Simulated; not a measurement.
A first try at a geometry optimisation of C3BrClO, SMILES O=c1c(Cl)c1Br, using the program through its Python package.

Notebook, run cell by cell (the value of a cell's last expression is shown):

**Cell 1**
```python
import itertools

import dft
from ase.data import atomic_numbers, covalent_radii
import numpy as np
```

**Cell 2**
```python
geometry_ang = [
    ("O", [-0.2693, 1.8154, -0.9603]),
    ("C", [-0.1332, 0.7895, -0.4185]),
    ("C", [-0.6244, -0.3992, 0.1737]),
    ("Cl", [-1.9474, -1.2367, 0.5375]),
    ("C", [0.6675, -0.2375, 0.1602]),
    ("Br", [2.3069, -0.7317, 0.5074]),
]
geometry = dft.Crystal.molecule()
for symbol, xyz in geometry_ang:
    geometry = geometry.atom(symbol, xyz)
```

**Cell 3**
```python
setup = (
    geometry.calculation()
    .basis(gaussian="def2-SVP")  # the orbital basis, by name
    .functional("pbe0")
)
symbols = [site.symbol for site in geometry.cartesian_sites]
start = np.array([site.position_ang for site in geometry.cartesian_sites], dtype=float)
def progress(event):
    if event["event"] == "relax_step":
        row = event["data"]
        print(f"step {row['step']:3d}  E = {row['lagrangian_ev']:.6f} eV  largest force component {row['allowed_force_max_ev_ang']:.4f} eV/A")
```

**Cell 4**
```python
data = setup.relax(force_tolerance=0.01, max_steps=30).session().execute(on_event=progress).report
end = np.array(data["positions_ang"])
```
Output:
```text
Traceback (most recent call last):
  File "<cell 4>", line 1, in <module>
    data = setup.relax(force_tolerance=0.01, max_steps=30).session().execute(on_event=progress).report
           ^^^^^^^^^^^^^^^^^^^^^^^^^^^^^^^^^^^^^^^^^^^^^^^^^^^^^^^^^^^^^^^^^
AttributeError: 'dft.Session' object has no attribute 'execute'
```

Why does it end like this?

The fault: a session has to be planned before it's executed. The cap on steps that the faulty run carried goes too. Mended:

```diff
--- before
+++ after
@@
 # %%
-data = setup.relax(force_tolerance=0.01, max_steps=30).session().execute(on_event=progress).report
+data = setup.relax(force_tolerance=0.01).session().plan().execute(on_event=progress).report
 end = np.array(data["positions_ang"])
```

The cells in order, each with its output:

(earlier cells as before)

```python
data = setup.relax(force_tolerance=0.01).session().plan().execute(on_event=progress).report
end = np.array(data["positions_ang"])
```

    step   1  E = -87689.605965 eV  largest force component 2.5311 eV/A
    step   2  E = -87689.926439 eV  largest force component 0.9181 eV/A
    step   3  E = -87690.012033 eV  largest force component 0.4669 eV/A
    step   4  E = -87690.022953 eV  largest force component 0.2155 eV/A
    step   5  E = -87690.026814 eV  largest force component 0.0705 eV/A
    step   6  E = -87690.027129 eV  largest force component 0.0230 eV/A
    step   7  E = -87690.027189 eV  largest force component 0.0107 eV/A
    step   8  E = -87690.027192 eV  largest force component 0.0023 eV/A

```python
for key in ("converged", "free_energy_ev", "reference_energy_ev", "n_frozen", "n_occupied", "n_virtual"):
    print(f"{key:22s} {data[key]}")
```

    converged              True
    free_energy_ev         -87690.02721077506
    reference_energy_ev    -87690.02721077506
    n_frozen               0
    n_occupied             [39, 39]
    n_virtual              [67, 67]

```python
# pairs closer than 1.2 times the sum of covalent radii, before or after
radius = [covalent_radii[atomic_numbers[s]] for s in symbols]
span = lambda where, i, j: np.linalg.norm(where[i] - where[j])
bonded = [(i, j) for i, j in itertools.combinations(range(len(symbols)), 2) if min(span(start, i, j), span(end, i, j)) < 1.2 * (radius[i] + radius[j])]
print("pair        before    after (A)")
for i, j in bonded:
    print(f"{symbols[i]}{i}-{symbols[j]}{j}".ljust(10), f"{span(start, i, j):8.4f} {span(end, i, j):8.4f}")
```

    pair        before    after (A)
    O0-C1        1.1681   1.1891
    C1-C2        1.4160   1.4470
    C1-C4        1.4250   1.4480
    C2-Cl3       1.6075   1.6813
    C2-C4        1.3021   1.3453
    C4-Br5       1.7471   1.8396

Reading the output:
- Total energies depend on the basis set; only differences at equal settings carry meaning.
- The end point is the stationary point reached from this start; no frequency run checks that it is a minimum, and the basis set is modest.
- Run time: 51 s on 1 thread of Arm Neoverse V1, on a shared host, peak memory 0.33 GiB.

(Lines on the test bed's own set-up are left out of the output.)
